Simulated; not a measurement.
# Sr2PbI4: one candidate of a structure search, part 4 of 4

The task: take a trial cell of Sr2PbI4 to zero force and stress.

DFT PBE+D3(BJ), scalar-relativistic, plane waves, PAW. The steps go on from the part before.

### 5 Changed: ecutwfc 22.0 Ry, xc r2scan, occupations.method cold, occupations.width 0.001

input.yaml

```yaml
crystal:
  lattice:
    - [3.9777861297, 0.0, 0.0]
    - [0.0, 3.9777861297, 0.0]
    - [0.0, 0.0, 16.723379877]
  atoms:
    - { symbol: Sr, position: [0.5, 0.0, 0.7031496214] }
    - { symbol: Sr, position: [0.0, 0.5, 0.2968503786] }
    - { symbol: Pb, position: [0.5, 0.5, 0.0] }
    - { symbol: I, position: [0.0, 0.5, 0.5919396837] }
    - { symbol: I, position: [0.0, 0.5, 0.8202689256] }
    - { symbol: I, position: [0.5, 0.0, 0.1797310744] }
    - { symbol: I, position: [0.5, 0.0, 0.4080603163] }
basis:
  ecutwfc: "22.0 Ry"
kpoints:
  mp_grid: { grid: [10, 10, 4] }
hamiltonian:
  xc: r2scan
  dispersion: d3bj
scf:
  occupations: { method: cold, width: 0.001 }
output:
  forces: true
  eigenvalues: true
  stress: true
```

On the command line:

```sh
$ dft run input.yaml --threads 1 --pin off --max-ram 2560MiB --backend cpu --events-out ev --progress --plain --runs-dir out
```

Output, shortened:

```text
Warning: basis.ecutwfc = 299.325248705868 eV is below the records' recommended 500 eV, and the density's cutoff is lower with it unless basis.ecutrho_ratio is high enough to keep the records' density cutoff: compare with a run at a higher cutoff
Warning: the engine holds no damping parameters fitted to this dispersion correction and functional, so the run takes those fitted to r2scan beside the three-body term, which d3bj leaves out (hamiltonian.dispersion, under Limitations)
Warning: RAYON_NUM_THREADS=1 ignored (pool sized by the plan → 1); use --threads N
[...]
Pseudopotentials: kind: paw
Pseudopotential: Sr, paw, valence charge 10, recommended cutoff 500 eV (meta_gga), Sr.paw
[...]
Entropy (-TS):   -0.000010 eV (-0.001 meV/atom)
Fermi energy:    8.791277 eV
[...]
--- Forces (eV/Å), atoms counted from 1 ---
  atom   1  Sr     0.00000000     0.00000000     0.02186520
  atom   2  Sr     0.00000000     0.00000000    -0.02186520
  atom   3  Pb     0.00000000     0.00000000     0.00000000
  atom   4  I      0.00000000     0.00000000     0.01553901
  atom   5  I     -0.00000000     0.00000000    -0.03536823
  atom   6  I      0.00000000     0.00000000     0.03536823
  atom   7  I     -0.00000000     0.00000000    -0.01553901
[...]
--- Stress (GPa, compression-positive) ---
        0.570478       0.000000      -0.000000
        0.000000       0.570478       0.000000
       -0.000000       0.000000       0.546979
  P = ⅓ Tr σ = 0.5626 GPa (5.626 kbar)
--- Band table (eV; the first three rows and the last of 63) ---
[...]
```

Wall time 3.6 min (1 thread of Intel Xeon at 2.50GHz (Skylake/Cascade Lake), shared host); peak memory 0.83 GiB.

```csv
run,ending,energy change,pressure (GPa),gap (eV),force (eV/Å),cycles,time
step 4,converged,-,0.0,0.00,0.00,-,18 min
variant,converged,not comparable,0.6,0.00,0.04,10,3.6 min
```

After a change of functional the difference of the totals has no physical meaning; the pressure goes from 0.0 to 0.6 GPa and the largest force goes from 0.00 to 0.04 eV/Å. The cutoff and smearing changed too. The cutoff is under what these potentials recommend, as the log warns, so basis error is mixed in.

### 6 Results

The summary covers parts 1 to 4. Changes of volume or cell count from the first structure of part 1.

| quantity | value |
| --- | --- |
| symmetry at the end (tolerance 0.05 Å) | space group P-4m2 (No. 115) |
| conventional cell | a = 3.978 Å, b = 3.978 Å, c = 16.723 Å, α = 90.00°, β = 90.00°, γ = 90.00° |
| volume | 37.80 Å³/atom |
| energy over the elements | -1.17 eV/atom |
| gap on the mesh | none (metal) |

What this shows: The space group P-4m2 (No. 115) is kept, and the volume per atom grows by 21.2 % from the first guess. It lies below the elements, which doesn't yet make it stable: competing phases were not computed in this session. No finished test with a distortion of lower symmetry is shown, so the end may be a saddle point. The runs treat I, Pb without spin-orbit coupling. Near these geometries the D3 coefficients change with coordination, as the log warns; steps in energy, slope or pressure can stem from that.
